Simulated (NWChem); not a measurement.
```
        SMILES   formula       geometry optimised at
-  -----------  --------  --------------------------
A  C#C[SiH2]CF   C3H5FSi               PBE0/def2-SVP
B    O=CCB(F)F  C2H3BF2O  B3LYP/6-31G* (spherical d)
C    C1=CCC=C1      C5H6  B3LYP/6-31G* (spherical d)
D    O=CB(F)CF  C2H3BF2O  B3LYP/6-31G* (spherical d)
```

### Question
Rank by dipole moment, lowest first, as NWChem gives it at M06-2X/def2-TZVP. Flexible species stand in one conformer each, which need not be the lowest.

### Answer
C (0.47 D), A (1.49 D), D (2.66 D), B (3.70 D)
